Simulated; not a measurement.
# WO: magnetic states

This session on WO sets out to relax the cell, then find which magnetic order is lowest.

Method: DFT PBE, scalar-relativistic, plane waves, PAW.

**1. The structure to begin with**

Symmetry: F-43m, No. 216, cubic system. The conventional cell has a = 4.357 Å, b = 4.357 Å, c = 4.357 Å, α = 90.00°, β = 90.00°, γ = 90.00°. W (site symmetry -43m) has 4 O at 1.89 Å in its first shell of neighbours. O (site symmetry -43m) has 4 W at 1.89 Å in its first shell of neighbours.

Structure file:

```cif
data_structure
_symmetry_space_group_name_H-M 'P 1'
_symmetry_Int_Tables_number 1
_cell_length_a 3.0808
_cell_length_b 3.0808
_cell_length_c 3.0808
_cell_angle_alpha 60.000
_cell_angle_beta 60.000
_cell_angle_gamma 60.000
_cell_volume 20.68
loop_
_atom_site_label
_atom_site_type_symbol
_atom_site_fract_x
_atom_site_fract_y
_atom_site_fract_z
_atom_site_occupancy
W1 W 0.00000 0.00000 0.00000 1
O1 O 0.25000 0.25000 0.25000 1
```

This is a hypothetical structure, made by putting the elements on a prototype's sites.

**2. Quick check of gap, pressure and forces**

The input, input.yaml:

```yaml
crystal:
  lattice:
    - [0.0, 2.1784500668, 2.1784500668]
    - [2.1784500668, 0.0, 2.1784500668]
    - [2.1784500668, 2.1784500668, 0.0]
  atoms:
    - { symbol: W, position: [0.0, 0.0, 0.0], spin: 1.0 }
    - { symbol: O, position: [0.25, 0.25, 0.25] }
basis:
  ecutwfc: 420
kpoints:
  mp_grid: { grid: [8, 8, 8] }
hamiltonian:
  xc: pbe
scf:
  occupations: { method: gaussian, width: 0.1 }
  lower_state_search: "off"
output:
  forces: true
  stress: true
  eigenvalues: true
  populations: true
magnetization:
  spin_polarized: true
```

Run with:

```
> dft run input.yaml --threads 1 --pin off --max-ram 2560MiB --backend cpu --events-out ev --progress --plain --runs-dir out
```

Output, shortened:

```text
[...]
SCF converged after 15 iterations
Magnetization: -0.0000 μB (10.0000 up, 10.0000 down)
Absolute magnetization: 0.0000 μB (∫|ρ↑−ρ↓|, with the PAW one-centre terms)
Spin contamination: 0.0000 ħ² per cell (⟨S²⟩ above its minimum at these occupations)
Per-site moments (μB) at R_I (Å): [(-6.858897278540011e-8, 0.7782196532239419), (-6.44204145253469e-7, 0.7782196532239419)]
Free energy (F): -10948.867439 eV
[...]
E sigma→0 (E₀):  -10948.864909 eV
Entropy (-TS):   -0.005060 eV (-2.530 meV/atom)
Fermi energy:    21.939665 eV
[...]
--- Forces (eV/Å), atoms counted from 1 ---
  atom   1  W     -0.00000000    -0.00000000    -0.00000000
  atom   2  O      0.00000000    -0.00000000    -0.00000000
[...]
--- Stress (GPa, compression-positive) ---
       90.783198      -0.000000      -0.000000
        0.000000      90.783198      -0.000000
       -0.000000      -0.000000      90.783198
  P = ⅓ Tr σ = 90.7832 GPa (907.832 kbar)
--- Band table (eV; the first three rows and the last of 58) ---
  k-point 0 ↑: bands = ["-52.9850", "-17.1539", "-17.1539", "-17.1539", "-2.0331", "11.4867", "11.4867", "11.4867", "19.0128", "21.6560", "21.6560", "26.9240", "26.9240", "26.9240", "37.1977"]
[...]
--- Löwdin populations: 2 sites ---
  site symbol       q [e]    m [muB]
     0      W     13.3777    -0.0000
     1      O      6.4552    -0.0000
  spilling = 0.008352 (of n_electrons = 20.000000)
```

It took 8.5 s on 1 thread of Intel Xeon at 2.50GHz (Skylake/Cascade Lake), shared host; peak memory 0.31 GiB.

Per atom:

```tsv
atom	Löwdin electrons
W1	13.38
O2	6.46
```

The Löwdin counts miss 0.17 of the 20 electrons, which the atomic orbitals do not span, so they are no charges.

From the probe: pressure 90.8 GPa, largest force 0.00 eV/Å, gap on this mesh none (metal). With stress or forces this large, a rough relaxation on a coarse mesh goes ahead of the careful one.

(Continued in part 2 of 3.)
